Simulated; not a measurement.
# SiTe2: the cost of one run

Computed with an electronic-structure code (DFT PBE+D3(BJ), scalar-relativistic, plane waves, PAW, unless a step's input says otherwise).

1 further run of the same task is left out (it didn't finish). Runs told in other sessions of the task aren't counted.

### 1 The starting structure

It takes space group R-3m (No. 166, trigonal). Conventional cell: a = 3.748 Å, b = 3.748 Å, c = 19.487 Å, α = 90.00°, β = 90.00°, γ = 120.00°. Around Si (site symmetry -3m) lie 6 Te at 2.71 Å. Te (site symmetry 3m) is surrounded by 3 Si at 2.71 Å.

As a file:

```
Si Te
1.0
     1.87419    1.08206    6.49563
    -1.87419    1.08206    6.49563
     0.00000   -2.16412    6.49563
Si Te
1 2
Cartesian
  0.0000 0.0000 9.7434
  0.0000 0.0000 4.8815
  0.0000 0.0000 14.6054
```

The cell was relaxed beforehand at this level, from a generated guess; it needn't be the stable form of this composition. At a tolerance of 0.05 Å it has space group R-3m (No. 166); it has 26.35 Å³/atom, an uncorrected energy of +0.04 eV/atom over the elements.

### 2 Static run: bands, density of states and charges

The input, input.yaml:

```yaml
crystal:
  lattice:
    - [1.874186736, 1.0820622166, 6.4956282279]
    - [-1.874186736, 1.0820622166, 6.4956282279]
    - [0.0, -2.1641244331, 6.4956282279]
  atoms:
    - { symbol: Si, position: [0.5, 0.5, 0.5] }
    - { symbol: Te, position: [0.2505007167, 0.2505007167, 0.2505007167] }
    - { symbol: Te, position: [0.7494992833, 0.7494992833, 0.7494992833] }
basis:
  ecutwfc: 420
kpoints:
  mp_grid: { grid: [12, 12, 12] }
  band_path:
    path:
      - [[0.0, 0.0, 0.0], [0.5, 0.5, 0.5], [0.81483337, 0.18516663, 0.5]]
      - [[0.5, -0.18516663, 0.18516663], [0.5, 0.0, 0.0], [0.0, 0.0, 0.0], [0.34258332, -0.34258332, 0.0]]
      - [[0.65741668, 0.0, 0.34258332], [0.5, 0.0, 0.5], [0.0, 0.0, 0.0]]
    npoints: 14
hamiltonian:
  xc: pbe
  dispersion: d3bj
scf:
  occupations: { method: gaussian, width: 0.1 }
  n_extra_bands: 7
output:
  forces: true
  stress: true
  eigenvalues: true
  populations: true
  dos: { projected: true, de: 0.02, nscf_kmesh: { grid: [15, 15, 15] } }
  bader: true
  write_density: true
  write_potential: true
  elf: true
  volumetric_format: npy
```

Launch:

```console
$ dft run input.yaml --threads 4 --pin off --max-ram 8192MiB --backend cpu --events-out ev --progress --plain --runs-dir out
```

What time and memory should one allow on 4 threads of Intel Xeon 6975P-C (Granite Rapids), shared host?

About 13 s, with a peak of 0.74 GiB.
